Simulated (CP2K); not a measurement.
**KF (SMILES [F][K]): PM3**

What is the energy change on altering one bond length of KF at PM3? 

The results are computed with CP2K 2026.2.

10 further runs of the same task are left out: 8 that didn't finish, 2 set aside as unsound or not needed.

### 1 The structure to begin with

KF: 2 atoms, total charge 0, spin state singlet. As SMILES, `[F][K]`. The coordinates come from a PBE0-D4/def2-TZVP relaxation.

Bond lengths: F1–K2 2.188 Å.

### 2 A single-point energy at PM3

molecule.inp reads:

```
&global
  project_name molecule
  run_type ENERGY
  print_level MEDIUM
&end

&force_eval
  method Quickstep
  &dft
    &qs
      method PM3
      eps_default 1.0E-10
      &se
        &coulomb
          cutoff [angstrom] 50
          rc_range [angstrom] 0
        &end
        &exchange
          cutoff [angstrom] 50
          rc_range [angstrom] 0
        &end
      &end
    &end
    &poisson
      periodic NONE
      poisson_solver ANALYTIC
    &end
    &scf
      scf_guess ATOMIC
      eps_scf 1.0E-07
      max_scf 80
      added_mos 2
      &diagonalization
        algorithm STANDARD
      &end
      &mixing
        method DIRECT_P_MIXING
        alpha 0.4
      &end
    &end
    &print
      &moments
        periodic F
        reference COM
        max_moment 1
      &end
      &mo ON
        energies T
        occupation_numbers T
        ndigits 6
        &each
          qs_scf 0
        &end
        add_last NUMERIC
      &end
      &hirshfeld OFF
      &end
    &end
  &end
  &subsys
    &cell
      abc 9.9 8.7 8.9
      periodic NONE
    &end
    &coord
      SCALED T
      F    0.59407576   0.46180460   0.55262360
      K    0.40592424   0.53819540   0.44737640
    &end
  &end
&end
```

Started as:

```bash
$ OMP_NUM_THREADS=1 cp2k.psmp molecule.inp > molecule.out
```

What it wrote:

```text
CP2K| version string:                                       CP2K version 2026.2
[...]
 GLOBAL| Method name                                                        CP2K
[...]
 GLOBAL| Run type                                                         ENERGY
[...]
                             - Atoms:                                          2
[...]
                             - Spherical basis functions:                      8
[...]
 Number of electrons:                                                          8
[...]
     1 P_Mix/Diag. 0.40E+00    0.0     0.24243777       -15.7457026857 -1.57E+01
[...]
    16 DIIS/Diag.  0.20E-07    0.0     0.00000002       -16.3931551767 -1.78E-14
  *** SCF run converged in    16 steps ***
  Core-core repulsion energy [eV]:                             33.03132990841116
  Core Hamiltonian energy [eV]:                              -820.89228483060515
  Two-electron integral energy [eV]:                          683.56103357642735
  Electronic energy [eV]:                                    -479.11176804239147
  Total energy [eV]:                                         -446.08043813398029
  Atomic reference energy [eV]:                               443.37317090339559
  Heat of formation [kcal/mol]:                               -62.43107041103359
[...]
 SE_DIPOLE| Moment [Debye]          6.86602316      -2.44975498       3.45273221
 SE_DIPOLE| Derivative [a.u.]       0.00000000       0.00000000       0.00000000
 ENERGY| Total FORCE_EVAL ( QS ) energy [hartree]            -16.393155176725859
[...]
```

Wall time 0.26 s (1 thread of Arm Neoverse V1, shared host).

### 3 The distorted shape at the same level

molecule.inp reads:

```
&GLOBAL
  PROJECT_NAME molecule
  RUN_TYPE ENERGY
  PRINT_LEVEL MEDIUM
&END GLOBAL

&FORCE_EVAL
  METHOD QS
  &DFT
    CHARGE 0
    MULTIPLICITY 1
    &QS
      METHOD PM3
      EPS_DEFAULT 1.0E-10
      &SE
        &COULOMB
          CUTOFF [angstrom] 50
          RC_RANGE [angstrom] 0
        &END COULOMB
        &EXCHANGE
          CUTOFF [angstrom] 50
          RC_RANGE [angstrom] 0
        &END EXCHANGE
      &END SE
    &END QS
    &POISSON
      PERIODIC NONE
      POISSON_SOLVER ANALYTIC
    &END POISSON
    ! SCF settings
    &SCF
      SCF_GUESS ATOMIC
      EPS_SCF 1.0E-07
      MAX_SCF 80
      ADDED_MOS 2
      &DIAGONALIZATION
        ALGORITHM STANDARD
      &END DIAGONALIZATION
      &MIXING
        METHOD DIRECT_P_MIXING
        ALPHA 0.4
      &END MIXING
    &END SCF
    &PRINT
      &MOMENTS
        PERIODIC F
        REFERENCE COM
        MAX_MOMENT 1
      &END MOMENTS
      &MO ON
        ENERGIES T
        OCCUPATION_NUMBERS T
        NDIGITS 6
        &EACH
          QS_SCF 0
        &END EACH
        ADD_LAST NUMERIC
      &END MO
      &HIRSHFELD OFF
      &END HIRSHFELD
    &END PRINT
  &END DFT
  &SUBSYS
    ! vacuum box
    &CELL
      ABC [angstrom] 11.4 9.2 9.7
      PERIODIC NONE
    &END CELL
    &COORD
      SCALED T
      F    0.64705605   0.43498446   0.58691077
      K    0.35294395   0.56501554   0.41308923
    &END COORD
  &END SUBSYS
&END FORCE_EVAL
```

Started as:

```bash
$ OMP_NUM_THREADS=1 cp2k.psmp -i molecule.inp > molecule.out 2>&1
```

What it wrote:

```text
CP2K| version string:                                       CP2K version 2026.2
[...]
 GLOBAL| Method name                                                        CP2K
[...]
 GLOBAL| Run type                                                         ENERGY
[...]
                             - Atoms:                                          2
[...]
                             - Spherical basis functions:                      8
[...]
 Number of electrons:                                                          8
[...]
     1 P_Mix/Diag. 0.40E+00    0.0     0.24988498       -15.8343135400 -1.58E+01
[...]
    23 DIIS/Diag.  0.13E-07    0.0     0.00000004       -16.2858424987 -7.11E-15
  *** SCF run converged in    23 steps ***
  Core-core repulsion energy [eV]:                             21.69774631766602
  Core Hamiltonian energy [eV]:                              -844.30599615677431
  Two-electron integral energy [eV]:                          758.89587635940381
  Electronic energy [eV]:                                    -464.85805797707241
  Total energy [eV]:                                         -443.16031165940632
  Atomic reference energy [eV]:                               443.37317090339559
  Heat of formation [kcal/mol]:                                 4.90865116638789
[...]
 SE_DIPOLE| Moment [Debye]         14.71390966      -5.24983119       7.39921538
 SE_DIPOLE| Derivative [a.u.]       0.00000000       0.00000000       0.00000000
 ENERGY| Total FORCE_EVAL ( QS ) energy [hartree]            -16.285842498694954
[...]
```

Run time: 0.26 s. Hardware: 1 thread of Arm Neoverse V1, shared host.

### 4 What came out

At PM3:

| quantity | value |
| --- | --- |
| first shape: total energy | -16.39316 Eh |
| first shape: dipole moment | 8.07 D |
| first shape: HOMO energy | -10.35 eV |
| first shape: LUMO energy | -0.48 eV |
| first shape: HOMO–LUMO gap | 9.87 eV |
| first shape: heat of formation | -62.4 kcal/mol |
| distorted shape: total energy | -16.28584 Eh |
| distorted shape: dipole moment | 17.29 D |
| distorted shape: HOMO energy | -6.16 eV |
| distorted shape: LUMO energy | -1.06 eV |
| distorted shape: HOMO–LUMO gap | 5.10 eV |
| distorted shape: heat of formation | 4.9 kcal/mol |
| energy change with the F1–K2 bond stretched from 2.188 to 3.939 Å | 2.920 eV |

**Reading.** With the F1–K2 bond stretched from 2.188 to 3.939 Å the energy rises by 2.92 eV (282 kJ/mol). The first shape isn't relaxed at this level, so the change isn't measured from a minimum.
